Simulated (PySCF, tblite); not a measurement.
**C6H7ClSeSi: geometry, infrared bands and NMR shifts**

Wanted: the infrared bands and NMR shifts of C6H7ClSeSi (`[SiH3][Se]C1=CC=C/C1=C/Cl`), by calculation.

Computed with tblite 0.8.0 and PySCF 2.14.0, with density-fitted response routines of our own, on a single molecule in the gas phase. Atoms are numbered from 0 throughout.

### 1 The starting structure

16 atoms, charge 0, multiplicity 1; geometry from: force field or distance geometry start.

Bonds of the start (Å): Si0–Se1 2.31, Se1–C2 1.91, C2–C3 1.33, C3–C4 1.47, C4–C5 1.30, C5–C6 1.47, C6–C7 1.33, C7–Cl8 1.75, C6–C2 1.47, Si0–H9 1.47, Si0–H10 1.49, Si0–H11 1.45, C3–H12 1.07, C4–H13 1.09, C5–H14 1.10, C7–H15 1.09.

### 2 Geometry optimisation with GFN2-xTB

Job settings and geometry (Å):

```
{"job": {"kind": "relax", "xc": "GFN2-xTB", "basis": "xTB"}, "charge": 0, "multiplicity": 1}
Si     3.243800     0.164600    -0.052600
Se     1.331800     1.430600    -0.366900
C     -0.170500     0.247600    -0.271700
C     -0.144900    -0.974500    -0.794900
C     -1.457600    -1.571200    -0.534500
C     -2.246600    -0.734300     0.081400
C     -1.498700     0.506600     0.307600
C     -1.881400     1.625500     0.909500
Cl    -0.761900     2.962500     1.038300
H      3.886600     0.465800     1.231000
H      2.759200    -1.241400     0.040200
H      4.134700     0.353500    -1.184100
H      0.694200    -1.442800    -1.272700
H     -1.717700    -2.581900    -0.855900
H     -3.284100    -0.862200     0.412100
H     -2.894400     1.660600     1.301800
```

On the command line:

```bash
OMP_NUM_THREADS=1 python probes_run.py task.json out
```

This one command runs all jobs of the session in turn.

**Question.** This job is followed by: GFN2-xTB harmonic vibrations, gas phase; GIAO PBE0/pcSseg-1 NMR shielding, non-relativistic, gas phase. Predict these results of the whole session: strongest single infrared mode (GFN2-xTB); zero-point energy (GFN2-xTB); ¹³C shifts against TMS (PBE0/pcSseg-1); ¹H shifts against TMS (PBE0/pcSseg-1, means over atoms taken as alike); ²⁹Si shifts against TMS (PBE0/pcSseg-1); ⁷⁷Se shifts against Me2Se (PBE0/pcSseg-1); ³⁵Cl shifts against HCl (PBE0/pcSseg-1); surface potential, least and greatest.

The runs gave:

| quantity | value |
| --- | --- |
| strongest single infrared mode (GFN2-xTB) | 751 cm⁻¹, 769 km/mol |
| zero-point energy (GFN2-xTB) | 63.5 kcal/mol |
| ¹³C shifts against TMS (PBE0/pcSseg-1) | 151.1, 145.1, 139.7, 138.4, 138.1, 126.7 ppm |
| ¹H shifts against TMS (PBE0/pcSseg-1, means over atoms taken as alike) | 7.15, 6.64, 6.35, 6.26, 4.68 ppm |
| ²⁹Si shifts against TMS (PBE0/pcSseg-1) | -69.5 ppm |
| ⁷⁷Se shifts against Me2Se (PBE0/pcSseg-1) | -110 ppm |
| ³⁵Cl shifts against HCl (PBE0/pcSseg-1) | 257 ppm |
| surface potential, least and greatest | -0.85 V and 1.40 V |

Over 120 steps the energy fell by 0.443 eV; of the close pairs, C7–Cl8 changed most, 1.749 to 1.696 Å. No mode is imaginary among the 42: a minimum at this level. GFN2-xTB is a fitted tight-binding method: band positions and strengths are rough. Its intensities can rank the bands wrongly. At PBE0/pcSseg-1: Shielding is most anisotropic at Se1 (span 1045 ppm, paramagnetic term -1130 ppm). At PBE0/pcSseg-1, counted by nearest atom on the grid, the HOMO lies on Se1 37 %; C3, C5 about 16 % each, the LUMO on C7 28 %; 5 C atoms about 10 % each. Spin-orbit coupling is left out, which matters for shieldings and couplings at and beside the heavy atoms.

Wall times with 16 atoms in the input: PBE0/pcSseg-1 NMR shielding in PySCF, 76 s, on one thread of Arm Neoverse V1. The hosts were shared with other jobs, which can slow a run.
